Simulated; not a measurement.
**CeO2 (111): a search for reconstruction**

The task, for CeO2: test whether the (111) surface reconstructs in a wider cell.

Method: DFT PBE, scalar-relativistic, plane waves, PAW.

2 further runs of the same task are left out: 2 set aside as unsound or not needed.

## 1. The system as given

It takes space group Fm-3m (No. 225, cubic). The conventional cell has a = 5.464 Å, b = 5.464 Å, c = 5.464 Å, α = 90.00°, β = 90.00°, γ = 90.00°. Ce (site symmetry m-3m) has 8 O at 2.37 Å as nearest neighbours. Around O (site symmetry -43m) lie 4 Ce at 2.37 Å.

Coordinates:

```xyz
3
Lattice="0.0000 2.7321 2.7321 2.7321 0.0000 2.7321 2.7321 2.7321 0.0000" Properties=species:S:1:pos:R:3 pbc="T T T"
Ce    0.0000    0.0000    0.0000
O     1.3660    1.3660    1.3660
O     4.0981    4.0981    4.0981
```

It is the result of an earlier relaxation at this level (volume 13.60 Å³/atom; gap on the mesh: 1.92 eV).

## 2. The wider surface cell

Planes are indexed in the bulk's conventional cell (Fm-3m (No. 225)), a = 5.464 Å, b = 5.464 Å, c = 5.464 Å, α = 90.00°, β = 90.00°, γ = 90.00°.

A (111) slab, 7.9 Å thick as cut, with 15 Å of vacuum, in a 2×1 surface cell; its outer planes are O (top) and O (bottom).

The slab as cut. Its planes from the bottom up:

| plane | atoms per cell | height over the lowest (Å) |
| --- | --- | --- |
| 1 | O2 | 0.00 |
| 2 | Ce2 | 0.79 |
| 3 | O2 | 1.58 |
| 4 | O2 | 3.15 |
| 5 | Ce2 | 3.94 |
| 6 | O2 | 4.73 |
| 7 | O2 | 6.31 |
| 8 | Ce2 | 7.10 |
| 9 | O2 | 7.89 |

## 3. Relaxing from the bulk's places

File input.yaml:

```yaml
crystal:
  lattice:
    - [7.7274485295, 0.0, 0.0]
    - [-1.9318621324, 3.3460833665, 0.0]
    - [0.0, 0.0, 22.8867941295]
  atoms:
    - { symbol: O, position: [0.5, 0.0, 0.3276998936] }
    - { symbol: O, position: [0.0, 0.0, 0.3276998936] }
    - { symbol: Ce, position: [0.3333333333, 0.3333333333, 0.3621599148] }
    - { symbol: Ce, position: [0.8333333333, 0.3333333333, 0.3621599148] }
    - { symbol: O, position: [0.6666666667, 0.6666666667, 0.3966199361] }
    - { symbol: O, position: [0.1666666667, 0.6666666667, 0.3966199361] }
    - { symbol: O, position: [0.8333333333, 0.3333333333, 0.4655399787] }
    - { symbol: O, position: [0.3333333333, 0.3333333333, 0.4655399787] }
    - { symbol: Ce, position: [0.6666666667, 0.6666666667, 0.5] }
    - { symbol: Ce, position: [0.1666666667, 0.6666666667, 0.5] }
    - { symbol: O, position: [0.0, 0.0, 0.5344600213] }
    - { symbol: O, position: [0.5, 0.0, 0.5344600213] }
    - { symbol: O, position: [0.1666666667, 0.6666666667, 0.6033800639] }
    - { symbol: O, position: [0.6666666667, 0.6666666667, 0.6033800639] }
    - { symbol: Ce, position: [0.0, 0.0, 0.6378400852] }
    - { symbol: Ce, position: [0.5, 0.0, 0.6378400852] }
    - { symbol: O, position: [0.3333333333, 0.3333333333, 0.6723001064] }
    - { symbol: O, position: [0.8333333333, 0.3333333333, 0.6723001064] }
basis:
  ecutwfc: 420
kpoints:
  mp_grid: { grid: [5, 9, 1] }
hamiltonian:
  xc: pbe
scf:
  occupations: { method: gaussian, width: 0.05 }
output:
  forces: true
  eigenvalues: true
relax:
  adjacent_minimum: "off"
  f_tol: 0.02
  max_steps: 90
  constraints: [{ sites: [0, 1, 2, 3, 4, 5] }]
efield:
  axis: 3
  dipole_correction: true
  ramp_width: 0.04
```

Started as:

```bash
$ dft run input.yaml --threads 8 --pin off --max-ram 14336MiB --backend cpu --events-out ev --progress --plain --runs-dir out
```

The program printed:

```text
Warning: crystal.symmetry: narrowed to the stabiliser of the k-point mesh — unitary ops 4 → 2; excluded 2 operations that carry a point of the 5×9×1 mesh (shift [0, 0, 0]) off the mesh (the run samples exactly the mesh kpoints.mp_grid names, as under crystal.symmetry.detect: false, and its converged state has the mesh's symmetry, not the crystal's; ε∞, the Born charges and the force constants of a linear response (`dielectric:` by the response, `phonons.method: dfpt`) are averaged over those of the crystal's operations that the state keeps within a tolerance, where `mesh_tensors`, `unaveraged_element` or `gamma_mean_max_change_ev_ang2` stands beside them; a row that `dielectric.field_direction` solves alone is averaged likewise, with nothing beside; a Γ-centred mesh of equal divisions is mapped onto itself by every operation and keeps the whole group, as does a half-shifted one under kpoints.further_shifts: images)
Warning: RAYON_NUM_THREADS=8 ignored (pool sized by the plan → 8); use --threads N
band count auto-derived: 125 (N_el = 144.0; filled up to band 72; 90 by the electrons, moments and atoms)
Engine: dft, x86_64-unknown-linux-gnu
Pseudopotentials: kind: paw
Pseudopotential: O, paw, valence charge 6, recommended cutoff 420 eV (normal), O.paw
Pseudopotential: Ce, paw, valence charge 12, recommended cutoff 420 eV (normal), Ce.paw
Functional definition: PBE
  parameter kappa = 0.804
  parameter beta = 0.06672455060314922
  exchange = pbe_x(kappa = kappa, mu = beta*pi^2/3)
  correlation = pbe_c(beta = beta)
Crystal: 18 atoms, lattice volume = 591.777 Å³
Basis set: ecut = 420 eV, 11579 PW (Γ), exchange–correlation on 108×54×320 points (8 copies of the dense FFT grid, shifted against one another)
Bands: 125, of which v1, the nominal top of the filled ones, is band 72 counted from 1 (71 counted from 0)
Symmetry: 2 space group operations
k-points: 23 of 45 (time reversal used)
Non-local potential: O, projectors of the file, l = 0: 2, l = 1: 2, l = 2: 1
Non-local potential: Ce, projectors of the file, l = 0: 3, l = 1: 2, l = 2: 2, l = 3: 3
PAW form: soft (Blöchl's): semilocal exchange-correlation on the pseudo side does not see the compensation charge
PAW one-centre angular grid: O, 110 points (default); XC on 64 Gauss nodes
PAW one-centre angular grid: Ce, 590 points (default); XC on 64 Gauss nodes
Initial density: superposition of atomic densities (neutral atoms: chi_scale 0, normalization atom), corrected by the library's trained network
Initial wavefunctions: pseudopotential atomic-orbital guess
Functional: x = pbe(κ = 0.804, μ = 0.2195149727645171), c = pbe(β = 0.06672455060314922)
SCF iter   1: F=—  HF=-46292.732909 eV  |F-HF|=—  |Δ(HF+E_count)|=         —  Δρ=3.62e-3  dr2=1.15e-1  ethr=1.77e-3  p=0.000 e·Å  D=6.70e-14 V/Å  ΔV_dip=-0.00 eV  dr2_dipole=2.27e-9  V_vac-E_F(+/−)=5.04/5.04 eV  ⟨swp⟩=6.5  Hψ=12680  notcnv=0  defer=57
efield: sawtooth ramp at fractional position 0.9800 (placed from the atoms, in the widest stretch of the axis that holds none; the zero of the levels goes with the place), width 0.0400; the density the first Hamiltonian is built on has a dipole p = 0.000 e·Å; the dipole correction subtracts the counter field D = 6.70e-14 V/Å, which shifts the + side's vacuum level by -0.00 eV against the − side's; the planar-averaged density in the ramp window peaks in size at 8.8e-6 e/Å³
preconditioner: auto → Resta (q_TF=auto, 2.156 Å⁻¹)  ε∞=3.6  [insulator: Δε(μ)=1.859 eV  Ē_g=10.827 eV  σ=0.050 eV  W_gap=1.00  n_scr=108 (ndim 8)  ℏωp=17.5 eV  f_vac=0.550  D(μ)=0.00/eV (n_scr^D=0)  ε∞_Penn≈3.6  vacuum switching on, ρ_ref=8.5e-3 e/Å³]
SCF iter   2: F=—  HF=-46292.763281 eV  |F-HF|=—  |Δ(HF+E_count)|=   3.04e-2  Δρ=5.03e-3  dr2=1.76e-1  ethr=7.96e-5  p=0.000 e·Å  D=5.82e-6 V/Å  ΔV_dip=-0.00 eV  dr2_dipole=2.41e-9  V_vac-E_F(+/−)=5.28/5.28 eV  ⟨swp⟩=3.1  Hψ=5594  notcnv=0  defer=715
SCF iter   3: F=—  HF=-46292.758055 eV  |F-HF|=—  |Δ(HF+E_count)|=   5.23e-3  Δρ=3.12e-3  dr2=6.90e-2  ethr=7.96e-5  p=0.000 e·Å  D=2.65e-6 V/Å  ΔV_dip=-0.00 eV  dr2_dipole=3.60e-10  V_vac-E_F(+/−)=5.27/5.27 eV  ⟨swp⟩=4.7  Hψ=6969  notcnv=0  defer=684
SCF iter   4: F=—  HF=-46292.757617 eV  |F-HF|=—  |Δ(HF+E_count)|=   4.38e-4  Δρ=1.42e-3  dr2=1.87e-2  ethr=4.79e-5  p=-0.000 e·Å  D=-1.27e-6 V/Å  ΔV_dip=0.00 eV  dr2_dipole=3.14e-10  V_vac-E_F(+/−)=5.35/5.35 eV  ⟨swp⟩=3.1  Hψ=3519  notcnv=0  defer=675
SCF iter   5: F=—  HF=-46292.757277 eV  |F-HF|=—  |Δ(HF+E_count)|=   3.40e-4  Δρ=7.08e-4  dr2=3.71e-3  ethr=1.30e-5  p=-0.000 e·Å  D=-1.40e-6 V/Å  ΔV_dip=0.00 eV  dr2_dipole=3.25e-10  V_vac-E_F(+/−)=5.42/5.42 eV  ⟨swp⟩=4.0  Hψ=4370  notcnv=0  defer=669
SCF iter   6: F=—  HF=-46292.757219 eV  |F-HF|=—  |Δ(HF+E_count)|=   5.86e-5  Δρ=2.29e-4  dr2=4.24e-4  ethr=2.57e-6  p=-0.000 e·Å  D=-6.81e-7 V/Å  ΔV_dip=0.00 eV  dr2_dipole=1.04e-10  V_vac-E_F(+/−)=5.44/5.44 eV  ⟨swp⟩=2.0  Hψ=3957  notcnv=0  defer=675
SCF iter   7: F=—  HF=-46292.757248 eV  |F-HF|=—  |Δ(HF+E_count)|=   2.93e-5  Δρ=1.33e-4  dr2=1.47e-4  ethr=2.94e-7  p=0.000 e·Å  D=2.03e-6 V/Å  ΔV_dip=-0.00 eV  dr2_dipole=3.07e-10  V_vac-E_F(+/−)=5.46/5.46 eV  ⟨swp⟩=2.0  Hψ=3458  notcnv=0  defer=675
SCF iter   8: F=—  HF=-46292.757251 eV  |F-HF|=—  |Δ(HF+E_count)|=   3.05e-6  Δρ=6.47e-5  dr2=2.49e-5  ethr=1.02e-7  p=0.000 e·Å  D=1.01e-6 V/Å  ΔV_dip=-0.00 eV  dr2_dipole=6.35e-11  V_vac-E_F(+/−)=5.47/5.47 eV  ⟨swp⟩=2.0  Hψ=3051  notcnv=0  defer=675
SCF iter   9: F=-46292.757253 eV  HF=-46292.757255 eV  |F-HF|=1.53e-6  |Δ(HF+E_count)|=   3.83e-6  Δρ=3.02e-5  dr2=5.13e-6  ethr=6.94e-9  p=-0.000 e·Å  D=-1.58e-7 V/Å  ΔV_dip=0.00 eV  dr2_dipole=1.46e-11  V_vac-E_F(+/−)=5.48/5.48 eV  ⟨swp⟩=14.7  Hψ=16389  notcnv=0
SCF 1 converged in 9 iterations: F = -46292.757253 eV  dr2 = 5.13e-6
relax step   1: F+E_penalty+E_count = -46292.75725342 eV  Δ(F+E_penalty+E_count) = +0.000e0 eV  max|allowed force component| = 1.986e-1 eV/Å  Δτ_max = 0.0000 Å  (9 SCF iters, dr2 threshold 1.00e-5 eV, accepted)
[... 16 lines left out ...]
relax step   2: F+E_penalty+E_count = -46292.77037633 eV  Δ(F+E_penalty+E_count) = -1.312e-2 eV  max|allowed force component| = 1.966e-1 eV/Å  Δτ_max = 0.0748 Å  (10 SCF iters, dr2 threshold 2.46e-6 eV, accepted)
[... 13 lines left out ...]
relax step   3: F+E_penalty+E_count = -46292.77695260 eV  Δ(F+E_penalty+E_count) = -6.576e-3 eV  max|allowed force component| = 2.325e-2 eV/Å  Δτ_max = 0.0235 Å  (10 SCF iters, dr2 threshold 2.41e-6 eV, accepted)
[... 11 lines left out ...]
relax step   4: F+E_penalty+E_count = -46292.77704480 eV  Δ(F+E_penalty+E_count) = -9.220e-5 eV  max|allowed force component| = 4.652e-3 eV/Å  Δτ_max = 0.0034 Å  (8 SCF iters, accepted)
SCF converged after 8 iterations
Free energy (F): -46292.777045 eV
Harris-Foulkes:  -46292.777045 eV  (|F-HF|=5.89e-9)
Internal energy: -46292.777045 eV  (E = F + TS)
E sigma→0 (E₀):  -46292.777045 eV
Fermi energy:    1.656002 eV
Dipole field:    D = 0.006051 V/Å  (p = 0.019790 e·Å, saw-weighted, corrected)
Work function:   Φ+ = 5.3660 eV   Φ− = 5.5045 eV
Levels:          The Fermi level and band energies are counted from a zero that moves with the ramp; work functions are not
--- Per-component energies (eV) ---
  E_band       = -1305.924265
  E_kinetic    = 4404.395485
  E_local      = -105083.480069  (includes V_loc(G=0)·N_el)
  E_nonlocal   = 201.601857
  E_hartree    = 51006.537129
  E_xc         = -2267.233113
  E_vxc        = -2669.495467  (∫ρ·V_xc dr)
  E_paw        = -34718.364568  (= ΣΔE_a)
  E_vpaw       = -172.086533  (= ΣTr[D̂ρ^β])
  E_aug_tail   = 0.028879  (compensation charges beyond the density's cutoff)
  E_efield     = 0.000060  (sawtooth field / dipole correction)
  E_vefield    = 0.023896  (∫n·V_field dr)
  E_ewald      = 40163.737295
  E_smearing   = -0.000000  (= −TS)
  E_closure    = -0.000000  (closes the sum)
  Σ components = -46292.777045   (vs F -46292.777045, Δ=0.00e0)
--- Forces (eV/Å), atoms counted from 1 ---
  atom   1  O     -0.00000868    -0.00000204     0.14905604
  atom   2  O     -0.00000868    -0.00000204     0.14905604
  atom   3  Ce     0.00000411     0.00000295    -0.17372335
  atom   4  Ce     0.00000411     0.00000295    -0.17372335
  atom   5  O      0.00000522    -0.00000096     0.02448445
  atom   6  O      0.00000522    -0.00000096     0.02448445
  atom   7  O      0.00000034     0.00000036    -0.00091848
  atom   8  O      0.00000034     0.00000036    -0.00091848
  atom   9  Ce     0.00000024    -0.00000004     0.00465235
  atom  10  Ce     0.00000024    -0.00000004     0.00465235
  atom  11  O     -0.00000036    -0.00000037    -0.00054443
  atom  12  O     -0.00000036    -0.00000037    -0.00054443
  atom  13  O      0.00000147     0.00000090     0.00388891
  atom  14  O      0.00000147     0.00000090     0.00388891
  atom  15  Ce    -0.00000329    -0.00000170    -0.00448796
  atom  16  Ce    -0.00000329    -0.00000170    -0.00448796
  atom  17  O      0.00000155     0.00000105    -0.00244196
  atom  18  O      0.00000155     0.00000105    -0.00244196
  max |Σ_I F_I| component: 6.88e-5 eV/Å
--- Band table (eV; the first three rows and the last of 23) ---
  k-point 0: bands = ["-31.8054", "-31.7409", "-31.6621", "-31.6406", "-31.6181", "-31.5860", "-17.8086", "-17.4968", "-17.4693", "-17.3430", "-16.6294", "-16.1312", "-15.6543", "-15.3220", "-15.3019", "-14.9946", "-14.8453", "-14.7573", "-14.5443", "-14.5015", "-14.3945", "-14.2903", "-14.2373", "-14.2373", "-14.1285", "-14.1285", "-14.0618", "-14.0618", "-13.7237", "-13.5778", "-13.5502", "-12.6798", "-11.8919", "-11.7601", "-11.5423", "-11.1557", "-2.8630", "-2.8630", "-2.8005", "-2.6103", "-2.3410", "-2.3410", "-2.1150", "-2.1150", "-1.9853", "-1.9464", "-1.9252", "-1.4233", "-1.2270", "-0.9716", "-0.8597", "-0.4504", "-0.4417", "-0.2760", "-0.1956", "-0.1753", "-0.1333", "-0.1220", "-0.1220", "-0.1051", "-0.0997", "-0.0050", "0.0740", "0.1271", "0.2397", "0.2754", "0.3029", "0.3029", "0.3481", "0.3481", "0.5023", "0.6348", "2.5735", "2.5981", "2.6282", "2.6808", "2.6945", "2.6964", "2.7149", "2.7149", "2.7391", "2.7491", "2.7491", "2.7579", "2.7628", "2.7766", "2.7781", "2.8006", "2.8210", "2.8407", "2.8407", "2.8495", "2.8678", "2.9599", "2.9779", "3.0022", "3.0720", "3.1096", "3.1540", "3.1693", "3.2328", "3.2715", "3.3246", "3.3246", "3.3383", "3.3460", "3.4115", "3.4115", "3.4557", "3.4696", "3.4936", "3.4936", "3.5056", "3.6750", "6.0498", "6.2198", "6.4912", "6.7142", "6.8052", "6.8052", "6.9027", "7.1069", "7.1069", "7.2882", "7.3315"]
[... 3 lines left out ...]
--- Relaxed structure (4 steps of the walk, 4 accepted, 0 SCFs on fresh bases) ---
  F+E_penalty+E_count = -46292.77704480 eV   max|allowed force component| = 4.652e-3 eV/Å
  atoms:
    - { symbol: O, position: [0.5000000000000001, 0.0, 0.3276998936] }
    - { symbol: O, position: [0.0, 0.0, 0.3276998936] }
    - { symbol: Ce, position: [0.33333333330000003, 0.3333333333, 0.36215991480000004] }
    - { symbol: Ce, position: [0.8333333333000001, 0.3333333333, 0.36215991480000004] }
    - { symbol: O, position: [0.6666666667000001, 0.6666666667, 0.39661993610000007] }
    - { symbol: O, position: [0.1666666667, 0.6666666667000001, 0.39661993610000007] }
    - { symbol: O, position: [0.8333335663676602, 0.33333338672576734, 0.4639270729874054] }
    - { symbol: O, position: [0.3333335663676599, 0.3333333867257673, 0.4639270729874054] }
    - { symbol: Ce, position: [0.6666669803772567, 0.6666666679930503, 0.49888008107585474] }
    - { symbol: Ce, position: [0.16666698037725663, 0.6666666679930504, 0.49888008107585474] }
    - { symbol: O, position: [3.970049521243297e-7, -6.507358307920727e-8, 0.5339113373982453] }
    - { symbol: O, position: [0.5000003970049521, -6.507358307920728e-8, 0.5339113373982453] }
    - { symbol: O, position: [0.16666726597087367, 0.6666666930990721, 0.6009999055190012] }
    - { symbol: O, position: [0.6666672659708737, 0.6666666930990721, 0.6009999055190012] }
    - { symbol: Ce, position: [6.516542585000901e-7, -5.6265844011695155e-8, 0.6356503777059883] }
    - { symbol: Ce, position: [0.5000006516542587, -5.626584401169517e-8, 0.6356503777059883] }
    - { symbol: O, position: [0.3333342636637228, 0.3333334684928855, 0.6691551675408857] }
    - { symbol: O, position: [0.8333342636637229, 0.33333346849288553, 0.6691551675408857] }
```

It took 2.2 min on 8 threads of AMD EPYC 7R43 (Zen 3), shared host; peak memory 3.7 GiB.

Relaxation path:

| step | energy from step 1 (eV/cell) | largest force component (eV/Å) |
| --- | --- | --- |
| 1 | 0.0000 | 0.1986 |
| 2 | -0.0131 | 0.1966 |
| 3 | -0.0197 | 0.0232 |
| 4 | -0.0198 | 0.0047 |

Step 1 is the start.

A dipole layer in the vacuum cancels the field that periodic copies would set up if the slab's two faces differ.

Atoms 1, 2, 3, 4, 5, 6, counted from 1, stay fixed.

Read from this run: gap on the mesh 1.84 eV; ionisation potential 6.28 eV (top face), 6.42 eV (bottom face); electron affinity 4.45 eV (top face), 4.59 eV (bottom face); dipole along +c 0.020 e·Å per cell.

Plane-averaged electrostatic potential energy of an electron across the slab, counted from the valence-band top:

(z (Å), V (eV)): (1.72, 6.42), (2.00, 6.42), (2.57, 6.42), (2.86, 6.42), (3.43, 6.42), (3.72, 6.42), (4.01, 6.42), (4.58, 6.42), (4.86, 6.42), (5.15, 6.41), (5.72, 6.35), (6.01, 6.25), (6.58, 5.41), (6.87, 3.73), (7.15, -0.42), (7.72, -8.97), (8.01, -10.48), (8.58, -10.46), (8.87, -8.94), (9.15, -5.24), (9.73, 3.21), (10.01, 2.83), (10.59, -5.87), (10.87, -9.29), (11.16, -10.59), (11.73, -10.51), (12.02, -8.83), (12.30, -5.05), (12.87, 3.27), (13.16, 2.74), (13.73, -6.03), (14.02, -9.32), (14.30, -10.48), (14.88, -10.61), (15.16, -8.64), (15.73, 0.49), (16.02, 4.24), (16.31, 5.46), (16.88, 6.14), (17.17, 6.22), (17.74, 6.27), (18.02, 6.28), (18.31, 6.28), (18.88, 6.28), (19.17, 6.28), (19.45, 6.28), (20.03, 6.28), (20.31, 6.28), (20.88, 6.28), (21.17, 6.28)

(Part 1 of 4 ends here.)
